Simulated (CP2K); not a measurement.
# CH2NOSn (SMILES O=C=[N][SnH2]): PM6

Aim: the energy difference between two shapes of CH2NOSn at PM6, from 2 runs. 

Program for the calculation: CP2K 2026.2.

3 further runs of the same task are left out: 3 set aside as unsound or not needed.

**1. Starting point**

CH2NOSn: 6 atoms, total charge 0, spin state doublet. As SMILES, `O=C=[N][SnH2]`. The coordinates come from a PBE0-D4/def2-TZVP relaxation.

Bond lengths: O1–C2 1.169 Å, C2–N3 1.200 Å, N3–Sn4 2.028 Å, Sn4–H5 1.720 Å, Sn4–H6 1.722 Å. Angles: O1–C2–N3 177.0°, C2–N3–Sn4 143.1°, N3–Sn4–H5 103.3°, N3–Sn4–H6 104.0°, H5–Sn4–H6 112.0°.

**2. A single-point energy at PM6**

qs.inp

```
&global
    project_name qs
    run_type ENERGY
    print_level MEDIUM
&end global
&force_eval
    method QS
    &dft
        multiplicity 2
        uks T
        &qs
            method PM6
            eps_default 1.0E-10
            &se
                &coulomb
                    cutoff [angstrom] 50
                    rc_range [angstrom] 0
                &end coulomb
                &exchange
                    cutoff [angstrom] 50
                    rc_range [angstrom] 0
                &end exchange
            &end se
        &end qs
        &poisson
            periodic NONE
            poisson_solver ANALYTIC
        &end poisson
        &scf
            scf_guess ATOMIC
            eps_scf 1.0E-06
            max_scf 30
            &ot
                minimizer DIIS
                preconditioner FULL_SINGLE_INVERSE
            &end ot
            &outer_scf
                eps_scf 1.0E-06
                max_scf 10
            &end outer_scf
        &end scf
        &print
            &moments
                periodic F
                reference COM
                max_moment 1
            &end moments
            &mo_cubes
                nlumo 1
                nhomo -1
                write_cube F
            &end mo_cubes
            &hirshfeld OFF
            &end hirshfeld
        &end print
    &end dft
    &subsys
        &cell
            abc 13.2 13.8 13.3
            periodic NONE
        &end cell
        &coord
            O      8.216700     5.005600     8.297250
            C      7.715800     5.934100     7.794550
            N      7.255000     6.918100     7.285550
            Sn     5.577900     7.661800     6.420250
            H      6.171800     8.434500     5.002750
            H      4.983300     8.794400     7.572450
        &end coord
    &end subsys
&end force_eval
```

Command:

```console
OMP_NUM_THREADS=1 cp2k.psmp qs.inp > qs.out
```

The program printed:

```text
CP2K| version string:                                       CP2K version 2026.2
[...]
 GLOBAL| Method name                                                        CP2K
[...]
 GLOBAL| Run type                                                         ENERGY
[...]
                             - Atoms:                                          6
[...]
                             - Spherical basis functions:                     18
[...]
 Number of electrons:                                                         11
[...]
     1 OT DIIS     0.80E-01    0.0     0.19968879       -21.4523179624 -2.15E+01
[...]
     8 OT DIIS     0.80E-01    0.0     0.00000093       -25.4437505775 -1.94E-10
  *** SCF run converged in     8 steps ***
  Core-core repulsion energy [eV]:                           1008.85394148909916
  Core Hamiltonian energy [eV]:                             -1125.22096501656802
  Two-electron integral energy [eV]:                        -1151.98528037533470
  Electronic energy [eV]:                                   -1701.21360520423536
  Total energy [eV]:                                         -692.35966371513621
  Atomic reference energy [eV]:                               693.65652989508726
  Heat of formation [kcal/mol]:                                29.90644694381764
[...]
 SE_DIPOLE| Moment [Debye]          3.61166945      -2.62140290       2.11707324
 SE_DIPOLE| Derivative [a.u.]       0.00000000       0.00000000       0.00000000
 *** WARNING in qs_scf_post_se.F:140 :: Printing of MO cube files not ***
 *** implemented for Semi-Empirical method.                           ***
 ENERGY| Total FORCE_EVAL ( QS ) energy [hartree]            -25.443750577511310
[...]
```

Wall time 0.88 s (1 thread of Arm Neoverse V2, shared host).

**3. The distorted shape, same level**

job.inp

```
&GLOBAL
 PROJECT_NAME job
 RUN_TYPE ENERGY
 PRINT_LEVEL MEDIUM
&END GLOBAL
&FORCE_EVAL
 METHOD QS
 &DFT
  CHARGE 0
  MULTIPLICITY 2
  UKS T
  &QS
   METHOD PM6
   EPS_DEFAULT 1.0E-10
   &SE
    &COULOMB
     CUTOFF [angstrom] 50
     RC_RANGE [angstrom] 0
    &END COULOMB
    &EXCHANGE
     CUTOFF [angstrom] 50
     RC_RANGE [angstrom] 0
    &END EXCHANGE
   &END SE
  &END QS
  # isolated system
  &POISSON
   PERIODIC NONE
   POISSON_SOLVER ANALYTIC
  &END POISSON
  # self-consistent field
  &SCF
   SCF_GUESS ATOMIC
   EPS_SCF 1.0E-06
   MAX_SCF 30
   &OT ON
    MINIMIZER DIIS
    PRECONDITIONER FULL_SINGLE_INVERSE
   &END OT
   &OUTER_SCF
    EPS_SCF 1.0E-06
    MAX_SCF 10
   &END OUTER_SCF
  &END SCF
  &PRINT
   &MOMENTS
    PERIODIC F
    REFERENCE COM
    MAX_MOMENT 1
   &END MOMENTS
   &MO_CUBES
    NLUMO 1
    NHOMO -1
    WRITE_CUBE F
   &END MO_CUBES
   &HIRSHFELD OFF
   &END HIRSHFELD
  &END PRINT
 &END DFT
 # atoms, cell and kinds
 &SUBSYS
  &CELL
   ABC [angstrom] 13.2 13.8 13.3
   PERIODIC NONE
  &END CELL
  &COORD
   O      8.217285     5.022334     8.288805
   C      7.759894     5.968724     7.790586
   N      7.280594     6.961620     7.272264
   Sn     5.583338     7.670296     6.429466
   H      6.205338     8.450106     5.011196
   H      4.982714     8.777666     7.557782
  &END COORD
 &END SUBSYS
&END FORCE_EVAL
```

Command:

```console
OMP_NUM_THREADS=1 cp2k.psmp -i job.inp > job.out 2>&1
```

The program printed:

```text
CP2K| version string:                                       CP2K version 2026.2
[...]
 GLOBAL| Method name                                                        CP2K
[...]
 GLOBAL| Run type                                                         ENERGY
[...]
                             - Atoms:                                          6
[...]
                             - Spherical basis functions:                     18
[...]
 Number of electrons:                                                         11
[...]
     1 OT DIIS     0.80E-01    0.0     0.19949170       -21.4471397511 -2.14E+01
[...]
    14 OT DIIS     0.80E-01    0.0     0.00000096       -25.4430710824 -7.64E-11
  *** SCF run converged in    14 steps ***
  Core-core repulsion energy [eV]:                           1007.99869893614630
  Core Hamiltonian energy [eV]:                             -1124.74019412498546
  Two-electron integral energy [eV]:                        -1151.19935704854083
  Electronic energy [eV]:                                   -1700.33987264925599
  Total energy [eV]:                                         -692.34117371310970
  Atomic reference energy [eV]:                               693.65652989508726
  Heat of formation [kcal/mol]:                                30.33283655374457
[...]
 SE_DIPOLE| Moment [Debye]          3.49424508      -2.43277384       1.93794312
 SE_DIPOLE| Derivative [a.u.]       0.00000000       0.00000000       0.00000000
 *** WARNING in qs_scf_post_se.F:140 :: Printing of MO cube files not ***
 *** implemented for Semi-Empirical method.                           ***
 ENERGY| Total FORCE_EVAL ( QS ) energy [hartree]            -25.443071082410142
[...]
```

It took 0.96 s on 1 thread of Arm Neoverse V2, shared host.

**4. Results**

Level: PM6.

| quantity | value |
| --- | --- |
| first shape: total energy | -25.44375 Eh |
| first shape: dipole moment | 4.94 D |
| first shape: heat of formation | 29.9 kcal/mol |
| distorted shape: total energy | -25.44307 Eh |
| distorted shape: dipole moment | 4.68 D |
| distorted shape: heat of formation | 30.3 kcal/mol |
| energy change with the atoms displaced | 0.018 eV |

In words: With the atoms displaced the energy rises by 0.02 eV (1.8 kJ/mol). The first shape isn't relaxed at this level, so the change isn't measured from a minimum.
